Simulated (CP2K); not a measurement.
# InPH4O (SMILES O[PH][InH2]) at GFN1-xTB

Aim: the energy change on altering one bond length of InPH4O at GFN1-xTB, from 2 runs. 

The results are computed with CP2K 2026.2.

2 further runs of the same task are left out: 2 set aside as unsound or not needed. Runs told in other sessions of the task aren't counted.

### 1 The system as given

InPH4O has 7 atoms, charge 0, and is taken as a singlet. As SMILES, `O[PH][InH2]`. Geometry: relaxed at PBE0-D4/def2-TZVP. This is one conformer, not always the lowest.

Bond lengths: O1–P2 1.670 Å, P2–In3 2.503 Å, O1–H4 0.960 Å, P2–H5 1.430 Å, In3–H6 1.723 Å, In3–H7 1.728 Å. Angles: O1–P2–In3 100.9°, O1–P2–H5 100.1°, In3–P2–H5 92.3°, P2–O1–H4 109.0°, P2–In3–H6 120.5°, P2–In3–H7 117.4°, H6–In3–H7 122.0°.

### 2 A single-point energy at GFN1-xTB

job.inp reads:

```
&GLOBAL
   PROJECT job
   RUN_TYPE ENERGY
   PRINT_LEVEL MEDIUM
&END

&FORCE_EVAL
   METHOD Quickstep
   &DFT
      CHARGE 0
      MULTIPLICITY 1
      &QS
         METHOD XTB
         EPS_DEFAULT 1.0E-10
         &XTB
            GFN_TYPE 1
            CHECK_ATOMIC_CHARGES F
         &END
      &END
      &POISSON
         PERIODIC NONE
         POISSON_SOLVER ANALYTIC
      &END
      &SCF
         SCF_GUESS ATOMIC
         EPS_SCF 1.0E-06
         MAX_SCF 150
         ADDED_MOS 4
         &DIAGONALIZATION
            ALGORITHM STANDARD
         &END
         &MIXING
            METHOD BROYDEN_MIXING
            ALPHA 0.3
            NBUFFER 8
         &END
         &SMEAR ON
            METHOD FERMI_DIRAC
            ELECTRONIC_TEMPERATURE [K] 300
         &END
      &END
      &PRINT
         &MOMENTS
            PERIODIC F
            REFERENCE COM
            MAX_MOMENT 1
         &END
         &MO ON
            ENERGIES T
            OCCUPATION_NUMBERS T
            NDIGITS 6
            &EACH
               QS_SCF 0
            &END
            ADD_LAST NUMERIC
         &END
         &HIRSHFELD OFF
         &END
      &END
   &END
   &SUBSYS
      &CELL
         ABC [angstrom] 15.5 13.3 12.5
         PERIODIC NONE
      &END
      &COORD
         UNIT bohr
         O     -3.4855998     0.2776008     0.1496663
         P     -1.1769214    -0.6991987    -1.7678388
         In     2.6397584     0.6914508     0.6536563
         H     -4.9781055     0.5892166    -0.8350700
         H     -0.9140605    -3.2542974    -0.9301232
         H      2.4154479     3.0674034     2.8686043
         H      5.4992920    -0.6721756    -0.1388949
      &END
      &TOPOLOGY
         &CENTER_COORDINATES
         &END
      &END
   &END
&END
```

The run is started by

```bash
OMP_NUM_THREADS=1 cp2k.psmp -i job.inp > job.out 2>&1
```

Output:

```text
CP2K| version string:                                       CP2K version 2026.2
[...]
 GLOBAL| Method name                                                        CP2K
[...]
 GLOBAL| Run type                                                         ENERGY
[...]
                             - Atoms:                                          7
[...]
                             - Spherical basis functions:                     30
[...]
 Number of electrons:                                                         18
[...]
     1 NoMix/Diag. 0.30E+00    0.0     0.73785237       -10.9410185061 -1.09E+01
[...]
    58 Broy./Diag. 0.30E+00    0.0     0.00000040       -11.0319051412 -1.56E-07
  *** SCF run converged in    58 steps ***
[...]
  Fermi energy:                                                -0.24792876346445
[...]
 TB_DIPOLE| Moment [Debye]         -0.41407340      -0.04480940      -1.46601542
 TB_DIPOLE| Derivative [a.u.]       0.00000000       0.00000000       0.00000000
[...]
 ENERGY| Total FORCE_EVAL ( QS ) energy [hartree]            -11.031905141150002
[...]
```

Run time: 0.32 s. Hardware: 1 thread of Arm Neoverse V2, shared host.

### 3 The distorted shape, same level

mol.inp reads:

```
&GLOBAL
  PROJECT mol
  RUN_TYPE ENERGY
  PRINT_LEVEL MEDIUM
&END
&FORCE_EVAL
  METHOD QS
  &DFT
    &QS
      METHOD XTB
      EPS_DEFAULT 1.0E-10
      &XTB
        GFN_TYPE 1
        CHECK_ATOMIC_CHARGES F
      &END
    &END
    &POISSON
      PERIODIC NONE
      POISSON_SOLVER ANALYTIC
    &END
    &SCF
      SCF_GUESS ATOMIC
      EPS_SCF 1.0E-06
      MAX_SCF 150
      ADDED_MOS 4
      &DIAGONALIZATION
        ALGORITHM STANDARD
      &END
      &MIXING
        METHOD BROYDEN_MIXING
        ALPHA 0.3
        NBUFFER 8
      &END
      &SMEAR ON
        METHOD FERMI_DIRAC
        ELECTRONIC_TEMPERATURE [K] 300
      &END
    &END
    &PRINT
      &MOMENTS
        PERIODIC F
        REFERENCE COM
        MAX_MOMENT 1
      &END
      &MO ON
        ENERGIES T
        OCCUPATION_NUMBERS T
        NDIGITS 6
        &EACH
          QS_SCF 0
        &END
        ADD_LAST NUMERIC
      &END
      &HIRSHFELD OFF
      &END
    &END
  &END
  # structure
  &SUBSYS
    &CELL
      ABC 15.7 13.3 12.5
      PERIODIC NONE
    &END
    &COORD
      UNIT bohr
      O     -3.2616484     0.2308433     0.2974259
      P     -0.9529700    -0.7459562    -1.6200792
      In     2.8637099     0.6446933     0.8014158
      H     -4.9781055     0.5892166    -0.8350700
      H     -0.6901091    -3.3010549    -0.7823636
      H      2.6393994     3.0206460     3.0163638
      H      5.7232434    -0.7189331     0.0088647
    &END
    &TOPOLOGY
      &CENTER_COORDINATES
      &END
    &END
  &END
&END
```

The run is started by

```bash
OMP_NUM_THREADS=1 cp2k.psmp -i mol.inp > mol.out 2>&1
```

Output:

```text
CP2K| version string:                                       CP2K version 2026.2
[...]
 GLOBAL| Method name                                                        CP2K
[...]
 GLOBAL| Run type                                                         ENERGY
[...]
                             - Atoms:                                          7
[...]
                             - Spherical basis functions:                     30
[...]
 Number of electrons:                                                         18
[...]
     1 NoMix/Diag. 0.30E+00    0.0     0.81808679       -10.9131274358 -1.09E+01
[...]
    67 Broy./Diag. 0.30E+00    0.0     0.00000002       -11.0183987370 -2.91E-07
  *** SCF run converged in    67 steps ***
[...]
  Fermi energy:                                                -0.25405567978029
[...]
 TB_DIPOLE| Moment [Debye]         -0.63676553      -0.00543967      -1.56682314
 TB_DIPOLE| Derivative [a.u.]       0.00000000       0.00000000       0.00000000
[...]
 ENERGY| Total FORCE_EVAL ( QS ) energy [hartree]            -11.018398737026372
[...]
```

Wall time 0.3 s (1 thread of Arm Neoverse V2, shared host).

### 4 Results

Level: GFN1-xTB.

| quantity | value |
| --- | --- |
| first shape: total energy | -11.03191 Eh |
| first shape: dipole moment (from atomic charges alone) | 1.52 D |
| first shape: HOMO energy | -9.72 eV |
| first shape: LUMO energy | -5.85 eV |
| first shape: HOMO–LUMO gap | 3.87 eV |
| first shape: dispersion energy | -4.84 kJ/mol |
| distorted shape: total energy | -11.01840 Eh |
| distorted shape: dipole moment (from atomic charges alone) | 1.69 D |
| distorted shape: HOMO energy | -9.68 eV |
| distorted shape: LUMO energy | -6.02 eV |
| distorted shape: HOMO–LUMO gap | 3.66 eV |
| distorted shape: dispersion energy | -4.83 kJ/mol |
| energy change with the O1–H4 bond stretched from 0.960 to 1.105 Å | 0.368 eV |

With the O1–H4 bond stretched from 0.960 to 1.105 Å the energy rises by 0.37 eV (8.5 kcal/mol). The first shape isn't relaxed at this level, so the change isn't measured from a minimum. The dipole (first shape) comes from point charges on the atoms alone, without atomic dipoles, so it is partial. The dipole (distorted shape) comes from point charges on the atoms alone, without atomic dipoles, so it is partial.
